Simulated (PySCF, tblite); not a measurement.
**C4H12OSeSi2: geometry, infrared bands and NMR shifts**

Wanted: the infrared bands and NMR shifts of C4H12OSeSi2 (`C=CO[C@@H](C[SiH3])[SiH2][SeH]`), by calculation.

Computed with tblite 0.8.0 and PySCF 2.14.0, with density-fitted response routines of our own, on a single molecule in the gas phase. Atoms count from 0, in the outputs and in this text.

### Step 1. The starting structure

20 atoms, charge 0, multiplicity 1; geometry from: force field or distance geometry start.

Bonds of the start (Å): C0–C1 1.32, C1–O2 1.41, O2–C3 1.42, C3–C4 1.53, C4–Si5 1.88, C3–Si6 1.89, Si6–Se7 2.29, C0–H8 1.08, C0–H9 1.09, C1–H10 1.08, C3–H11 1.10, C4–H12 1.11, C4–H13 1.10, Si5–H14 1.47, Si5–H15 1.48, Si5–H16 1.48, Si6–H17 1.47, Si6–H18 1.47, Se7–H19 1.53.

### Step 2. Geometry optimisation with GFN2-xTB

The job: settings as JSON, then the geometry in Å.

```
{"job": {"kind": "relax", "xc": "GFN2-xTB", "basis": "xTB"}, "charge": 0, "multiplicity": 1}
C     -1.889300     2.428600     0.476800
C     -1.566400     1.308400    -0.143400
O     -0.355500     0.661000     0.195900
C      0.038200    -0.549600    -0.431200
C      1.523600    -0.807500    -0.143100
Si     2.591600     0.512300    -0.948100
Si    -0.984800    -1.980400     0.251700
Se    -0.812300    -2.042000     2.534000
H     -1.245100     2.858900     1.231600
H     -2.829500     2.928900     0.232400
H     -2.223400     0.882500    -0.886400
H     -0.130700    -0.506500    -1.519900
H      1.825600    -1.786100    -0.561200
H      1.725100    -0.808300     0.940300
H      2.364000     0.528400    -2.395800
H      2.249700     1.830600    -0.375700
H      4.012500     0.223900    -0.669600
H     -2.395500    -1.796300    -0.118600
H     -0.502400    -3.247700    -0.305700
H     -1.400300    -0.628500     2.633000
```

On the command line:

```console
$ OMP_NUM_THREADS=1 python probes_run.py task.json out
```

One launch serves the whole session: the jobs run in the order shown.

Output:

```text
step      E/eV     max force
  0    -689.99503    1.761
  1    -690.10805    0.908
  2    -690.16542    0.749
  3    -690.18797    0.460
  4    -690.20150    0.336
  5    -690.21943    0.513
  6    -690.23550    0.423
  7    -690.24623    0.238
  8    -690.25429    0.236
  9    -690.26104    0.219
 10    -690.26640    0.218
 11    -690.26968    0.117
 12    -690.27171    0.129
 13    -690.27341    0.116
 14    -690.27504    0.108
 15    -690.27645    0.083
 16    -690.27766    0.076
 17    -690.27887    0.091
 18    -690.28017    0.086
 19    -690.28150    0.093
 20    -690.28286    0.100
 21    -690.28449    0.098
 22    -690.28680    0.114
 23    -690.29002    0.153
 24    -690.29351    0.166
 25    -690.29651    0.158
 26    -690.29899    0.130
 27    -690.30120    0.140
 28    -690.30367    0.138
 29    -690.30710    0.173
 30    -690.31178    0.217
 31    -690.31655    0.176
 32    -690.31512    0.407
 33    -690.32107    0.120
 34    -690.32261    0.070
 35    -690.32371    0.067
 36    -690.32681    0.106
 37    -690.32817    0.109
 38    -690.33082    0.094
 39    -690.33275    0.091
 40    -690.33491    0.099
 41    -690.33664    0.094
 42    -690.33820    0.088
 43    -690.33962    0.122
 44    -690.34127    0.126
 45    -690.34345    0.114
 46    -690.34734    0.119
 47    -690.34869    0.103
 48    -690.35077    0.087
 49    -690.35217    0.081
 50    -690.35338    0.071
 51    -690.35417    0.059
 52    -690.35490    0.060
 53    -690.35554    0.048
 54    -690.35600    0.038
 55    -690.35629    0.032
 56    -690.35653    0.035
 57    -690.35679    0.037
 58    -690.35703    0.029
 59    -690.35722    0.024
 60    -690.35737    0.024
 61    -690.35754    0.031
 62    -690.35777    0.036
 63    -690.35807    0.029
 64    -690.35835    0.027
 65    -690.35856    0.029
 66    -690.35874    0.030
 67    -690.35897    0.029
 68    -690.35930    0.036
 69    -690.35969    0.041
 70    -690.36001    0.041
 71    -690.36025    0.040
 72    -690.36048    0.036
 73    -690.36078    0.033
 74    -690.36111    0.037
 75    -690.36140    0.037
 76    -690.36162    0.036
 77    -690.36186    0.032
 78    -690.36220    0.036
 79    -690.36262    0.054
 80    -690.36302    0.049
 81    -690.36332    0.042
 82    -690.36355    0.033
 83    -690.36383    0.047
 84    -690.36420    0.058
 85    -690.36462    0.053
 86    -690.36500    0.052
 87    -690.36533    0.048
 88    -690.36566    0.045
 89    -690.36600    0.051
 90    -690.36629    0.037
 91    -690.36649    0.034
 92    -690.36665    0.035
 93    -690.36681    0.038
 94    -690.36712    0.036
 95    -690.36730    0.023
 96    -690.36746    0.026
 97    -690.36756    0.023
 98    -690.36768    0.025
 99    -690.36782    0.029
100    -690.36798    0.028
101    -690.36811    0.022
102    -690.36823    0.022
103    -690.36837    0.025
104    -690.36860    0.029
105    -690.36896    0.040
106    -690.36917    0.067
107    -690.36983    0.062
108    -690.37027    0.050
109    -690.37095    0.069
110    -690.37158    0.086
111    -690.37237    0.077
112    -690.37349    0.064
113    -690.37441    0.044
114    -690.37531    0.056
115    -690.37601    0.048
116    -690.37663    0.047
117    -690.37714    0.044
118    -690.37750    0.051
119    -690.37788    0.047
120    -690.37827    0.042
121    -690.37856    0.034
122    -690.37876    0.030
123    -690.37893    0.026
124    -690.37913    0.026
125    -690.37933    0.021
126    -690.37947    0.036
127    -690.37959    0.023
128    -690.37969    0.018
129    -690.37981    0.017
130    -690.37989    0.019
131    -690.38005    0.024
132    -690.38018    0.025
133    -690.38032    0.023
134    -690.38044    0.021
135    -690.38055    0.022
136    -690.38065    0.022
137    -690.38076    0.021
138    -690.38089    0.023
139    -690.38100    0.025
140    -690.38111    0.024
141    -690.38122    0.022
142    -690.38135    0.025
143    -690.38149    0.025
144    -690.38163    0.036
145    -690.38176    0.040
146    -690.38191    0.035
147    -690.38211    0.037
148    -690.38232    0.040
149    -690.38250    0.029
150    -690.38264    0.033
151    -690.38279    0.036
152    -690.38300    0.036
153    -690.38332    0.044
154    -690.38374    0.047
155    -690.38406    0.041
156    -690.38432    0.031
157    -690.38453    0.033
158    -690.38474    0.034
159    -690.38495    0.034
160    -690.38523    0.033
161    -690.38553    0.036
162    -690.38582    0.031
163    -690.38602    0.029
164    -690.38615    0.020
165    -690.38623    0.033
166    -690.38630    0.016
167    -690.38634    0.009
```

Along the way: (not every step is listed)

| step | energy from step 0 (eV) | largest force (eV/Å) |
| --- | --- | --- |
| 0 | 0.0000 | 1.7605 |
| 1 | -0.1130 | 0.9082 |
| 2 | -0.1704 | 0.7487 |
| 3 | -0.1929 | 0.4601 |
| 4 | -0.2065 | 0.3363 |
| 5 | -0.2244 | 0.5130 |
| 6 | -0.2405 | 0.4227 |
| 7 | -0.2512 | 0.2384 |
| 8 | -0.2593 | 0.2359 |
| 23 | -0.2950 | 0.1534 |
| 38 | -0.3358 | 0.0944 |
| 53 | -0.3605 | 0.0484 |
| 68 | -0.3643 | 0.0362 |
| 83 | -0.3688 | 0.0469 |
| 98 | -0.3726 | 0.0250 |
| 113 | -0.3794 | 0.0442 |
| 128 | -0.3847 | 0.0178 |
| 143 | -0.3865 | 0.0249 |
| 158 | -0.3897 | 0.0342 |
| 162 | -0.3908 | 0.0315 |
| 163 | -0.3910 | 0.0290 |
| 164 | -0.3911 | 0.0202 |
| 165 | -0.3912 | 0.0333 |
| 166 | -0.3913 | 0.0161 |
| 167 | -0.3913 | 0.0094 |

Close pairs (by a distance rule), those that changed most:

| bond | before (Å) | after (Å) | change (Å) |
| --- | --- | --- | --- |
| Se7–H19 | 1.534 | 1.435 | -0.100 |
| C1–O2 | 1.414 | 1.356 | -0.058 |
| C3–Si6 | 1.887 | 1.922 | +0.035 |
| C4–Si5 | 1.879 | 1.910 | +0.031 |
| Si6–Se7 | 2.290 | 2.266 | -0.024 |
| C0–H9 | 1.093 | 1.072 | -0.020 |
| Si5–H15 | 1.477 | 1.459 | -0.019 |
| C4–H12 | 1.106 | 1.089 | -0.018 |

The next job starts from the end point, and lists it.

### Step 3. Infrared spectrum with GFN2-xTB

The job: settings as JSON, then the geometry in Å.

```
{"job": {"kind": "ir", "xc": "GFN2-xTB", "basis": "xTB"}, "charge": 0, "multiplicity": 1}
C     -1.812972     2.316451     0.301915
C     -1.365579     1.244878    -0.330794
O     -0.275234     0.558306     0.091735
C     -0.036489    -0.720434    -0.498276
C      1.454126    -0.976120    -0.353020
Si     2.375144     0.680899    -0.586017
Si    -1.124636    -2.024979     0.399651
Se    -0.919794    -1.476313     2.588490
H     -1.336229     2.676677     1.195378
H     -2.657425     2.862419    -0.070878
H     -1.835572     0.867661    -1.234650
H     -0.293865    -0.669948    -1.563832
H      1.767344    -1.731526    -1.071652
H      1.673036    -1.369579     0.641663
H      1.818845     1.373725    -1.749526
H      2.278088     1.497291     0.618946
H      3.780857     0.355198    -0.845322
H     -2.520384    -1.901075    -0.022768
H     -0.610177    -3.369958     0.173825
H     -0.364234    -0.182894     2.312095
```

Output:

```text
mode    cm-1     km/mol
  1      29.8      1.10
  2      45.6      0.88
  3      54.6      0.37
  4      87.3      1.21
  5     118.1      4.95
  6     121.9      1.11
  7     172.1      1.63
  8     203.4     13.98
  9     210.0      9.43
 10     244.1      6.96
 11     328.2     20.76
 12     380.5     23.28
 13     435.6     28.50
 14     463.4      4.44
 15     484.8      7.58
 16     526.4     34.50
 17     538.5     13.08
 18     573.9     63.45
 19     602.7    116.62
 20     661.3     18.38
 21     668.8    124.09
 22     733.3    241.16
 23     750.3     60.99
 24     763.7    357.88
 25     774.6    164.76
 26     786.3    129.44
 27     806.8    279.07
 28     809.9    110.13
 29     825.7     24.79
 30     917.9      7.37
 31     995.3     19.20
 32    1025.8     57.20
 33    1078.6     14.91
 34    1129.5     42.31
 35    1171.0    164.32
 36    1212.7     59.94
 37    1264.1     32.20
 38    1295.4     15.51
 39    1328.0     17.06
 40    1378.3     15.79
 41    1475.6      0.30
 42    1697.8    146.90
 43    2094.6    173.10
 44    2246.6    358.85
 45    2256.0    197.96
 46    2259.4    359.96
 47    2306.3    146.95
 48    2310.8    325.91
 49    2877.5     49.25
 50    2962.6     37.01
 51    3003.3     38.41
 52    3005.3     32.92
 53    3133.8      5.21
 54    3174.7     24.14
```

Hardware: 1 thread of Arm Neoverse V1, shared host.

The strongest bands and the atoms that carry them (share of the mass-weighted mode):

| cm⁻¹ | km/mol | atoms |
| --- | --- | --- |
| 733 | 241.2 | C4 24 %, C3 15 %, Si6 14 %, Si5 12 % |
| 764 | 357.9 | H18 43 %, H17 42 % |
| 807 | 279.1 | H16 35 %, H15 35 %, H14 13 % |
| 2095 | 173.1 | H19 99 % |
| 2247 | 358.9 | H16 91 % |
| 2256 | 198.0 | H17 80 %, H14 14 % |
| 2259 | 360.0 | H14 79 %, H17 16 % |
| 2311 | 325.9 | H18 91 % |

### Step 4. Nuclear shieldings: PBE0/pcSseg-1

Same as in step 3 but for these lines:

```diff
@@ -1,2 +1,2 @@
-{"job": {"kind": "ir", "xc": "GFN2-xTB", "basis": "xTB"}, "charge": 0, "multiplicity": 1}
+{"job": {"kind": "nmr", "xc": "PBE0", "basis": "pcSseg-1"}, "charge": 0, "multiplicity": 1}
 C     -1.812972     2.316451     0.301915
```

With the program's defaults for keys left out, this is: GIAO PBE0/pcSseg-1 NMR shielding, non-relativistic, gas phase.

Output:

```text
coarse grid: 75720 points
cycle   1  E = -3214.2004836724  dE = -2.374e-01  |g| = 8.462e-01  |ddm| = 4.099e+00
cycle   2  E = -3214.1624471947  dE =  3.804e-02  |g| = 7.990e-01  |ddm| = 1.079e+00
cycle   3  E = -3214.2663886731  dE = -1.039e-01  |g| = 2.400e-01  |ddm| = 7.738e-01
cycle   4  E = -3214.2761334350  dE = -9.745e-03  |g| = 5.336e-02  |ddm| = 1.769e-01
cycle   5  E = -3214.2765576362  dE = -4.242e-04  |g| = 2.233e-02  |ddm| = 5.336e-02
cycle   6  E = -3214.2766702823  dE = -1.126e-04  |g| = 4.670e-03  |ddm| = 2.006e-02
cycle   7  E = -3214.2766752921  dE = -5.010e-06  |g| = 1.307e-03  |ddm| = 5.099e-03
final grid: 157432 points
cycle   8  E = -3214.2767861956  dE =  3.465e-07  |g| = 1.828e-03  |ddm| = 3.883e-03
cycle   9  E = -3214.2767847820  dE =  1.414e-06  |g| = 2.978e-03  |ddm| = 4.269e-03
cycle  10  E = -3214.2767870529  dE = -2.271e-06  |g| = 3.828e-04  |ddm| = 2.711e-03
cycle  11  E = -3214.2767870846  dE = -3.174e-08  |g| = 4.112e-05  |ddm| = 3.008e-04
cycle  12  E = -3214.2767870849  dE = -2.574e-10  |g| = 9.804e-06  |ddm| = 3.556e-05
converged SCF energy = -3214.2767870849

GIAO shielding tensors (ppm)
atom      isotropic    diamagn.    paramagn.     s11        s22        s33       span
  0 C       89.071     255.312    -166.242    -12.647    114.217    165.642    178.289
  1 C       28.614     254.684    -226.069    -73.985     69.649     90.179    164.164
  2 O      200.534     403.594    -203.060     92.437    231.393    277.770    185.333
  3 C      116.215     250.776    -134.560     84.839    100.378    163.428     78.588
  4 C      171.257     253.751     -82.495    146.316    173.076    194.378     48.062
  5 Si     421.812     879.814    -458.002    394.586    413.301    457.550     62.964
  6 Si     376.382     880.489    -504.107    345.612    371.858    411.675     66.063
  7 Se    2426.869    3003.024    -576.156   2197.517   2239.398   2843.691    646.174
  8 H       26.954      32.532      -5.578     23.483     25.492     31.887      8.404
  9 H       27.271      28.936      -1.665     24.753     26.074     30.986      6.233
 10 H       25.589      32.239      -6.651     23.216     24.013     29.538      6.322
 11 H       28.071      33.856      -5.786     25.523     27.280     31.409      5.886
 12 H       30.717      31.150      -0.432     25.648     28.194     38.310     12.662
 13 H       29.879      32.622      -2.742     24.309     31.421     33.908      9.599
 14 H       28.063      29.909      -1.846     24.376     26.906     32.906      8.530
 15 H       27.673      30.300      -2.626     23.629     27.311     32.080      8.450
 16 H       27.895      28.714      -0.818     24.397     25.203     34.085      9.688
 17 H       26.566      29.187      -2.621     22.649     24.009     33.039     10.390
 18 H       27.034      29.146      -2.112     23.424     24.175     33.504     10.080
 19 H       30.677      34.313      -3.636     18.750     26.490     46.790     28.040
```

Run time: 55 s. Hardware: 1 thread of Arm Neoverse V1, shared host; peak memory 1.1 GiB.

Shifts follow as δ = σ(reference) − σ, with reference shieldings (ppm) from runs at the same level and on the same kind of geometry: ¹H TMS 31.72, ¹³C TMS 186.9, ²⁹Si TMS 349.2, ¹⁷O H2O 336.1, ⁷⁷Se Me2Se 1758. The references are single molecules in the gas phase, so shifts against H2O, NH3, PH3, H3PO4 or CFCl3 are not on the usual liquid scales and can be off by tens of ppm. Atoms listed in one row are averaged.

| atoms | environment | σ (ppm) | δ (ppm) |
| --- | --- | --- | --- |
| C1 | alkene carbon bearing oxygen | 28.6 | 158.3 |
| C0 | β carbon of an enol-ether or enamine type C=C | 89.1 | 97.9 |
| C3 | sp3 CH bonded to O and Si | 116.2 | 70.7 |
| C4 | sp3 CH2 bonded to Si | 171.3 | 15.7 |
| H10 | hydrogen on an alkene carbon bearing oxygen | 25.59 | 6.13 |
| H17 | hydrogen on a silicon bonded to C, Se | 26.57 | 5.15 |
| H8 | hydrogen on a β carbon of an enol-ether or enamine type C=C | 26.95 | 4.76 |
| H18 | hydrogen on a silicon bonded to C, Se | 27.03 | 4.68 |
| H9 | hydrogen on a β carbon of an enol-ether or enamine type C=C | 27.27 | 4.45 |
| H14, H15, H16 | hydrogen on a silicon bonded to C | 27.88 | 3.84 |
| H11 | hydrogen on an sp3 CH bonded to O and Si | 28.07 | 3.65 |
| H13 | hydrogen on an sp3 CH2 bonded to Si | 29.88 | 1.84 |
| H19 | hydrogen on a selenium bonded to Si | 30.68 | 1.04 |
| H12 | hydrogen on an sp3 CH2 bonded to Si | 30.72 | 1.00 |
| O2 | ether oxygen | 200.5 | 135.5 |
| Si6 | silicon bonded to C, Se, 2 H | 376.4 | -27.2 |
| Si5 | silicon bonded to C, 3 H | 421.8 | -72.7 |
| Se7 | selenium bonded to Si, H | 2427 | -669 |

Charges from the same density, by scheme (e):

| atoms | Mulliken | IAO | Hirshfeld | ESP fit |
| --- | --- | --- | --- | --- |
| C0 | -0.20 | -0.38 | -0.14 | -0.68 |
| C1 | 0.07 | 0.05 | 0.03 | 0.04 |
| O2 | -0.49 | -0.34 | -0.07 | -0.09 |
| C3 | -0.25 | -0.16 | -0.03 | -0.48 |
| C4 | -0.49 | -0.54 | -0.17 | -0.05 |
| Si5 | 0.54 | 0.61 | 0.30 | 0.38 |
| Si6 | 0.68 | 0.62 | 0.29 | 0.52 |
| Se7 | -0.44 | -0.24 | -0.10 | -0.32 |

Mayer bond orders: C0–C1 1.96, C1–O2 0.96, O2–C3 0.84, C3–C4 1.02, C4–Si5 0.88, C3–Si6 0.86, Si6–Se7 0.97.

### Step 5. Results

| quantity | value |
| --- | --- |
| strongest single infrared mode (GFN2-xTB) | 2259 cm⁻¹, 360 km/mol |
| zero-point energy (GFN2-xTB) | 86.9 kcal/mol |
| ¹³C shifts against TMS (PBE0/pcSseg-1) | 158.3, 97.9, 70.7, 15.7 ppm |
| ¹H shifts against TMS (PBE0/pcSseg-1, means over atoms taken as alike) | 6.13, 5.15, 4.76, 4.68, 4.45, 3.84, 3.65, 1.84, 1.04, 1.00 ppm |
| ¹⁷O shifts against H2O (PBE0/pcSseg-1) | 135.5 ppm |
| ²⁹Si shifts against TMS (PBE0/pcSseg-1) | -27.2, -72.7 ppm |
| ⁷⁷Se shifts against Me2Se (PBE0/pcSseg-1) | -669 ppm |

Over 167 steps the energy fell by 0.391 eV; of the close pairs, Se7–H19 changed most, 1.534 to 1.435 Å. All 54 modes are real, so the xTB geometry is a minimum. GFN2-xTB is a fitted tight-binding method: band positions and strengths are rough. Its intensities can rank the bands wrongly. C1 (alkene carbon bearing oxygen) lies farthest downfield among carbon, at 158.3 ppm; an sp2 carbon further deshielded by the attached heteroatom. The most deshielded hydrogen is H10 (hydrogen on an alkene carbon bearing oxygen), at 6.13 ppm: olefinic region. At PBE0/pcSseg-1: The largest span, 646 ppm, is at Se7, where the paramagnetic term is -576 ppm. Spin-orbit coupling is left out, which matters for shieldings and couplings at and beside the heavy atoms.
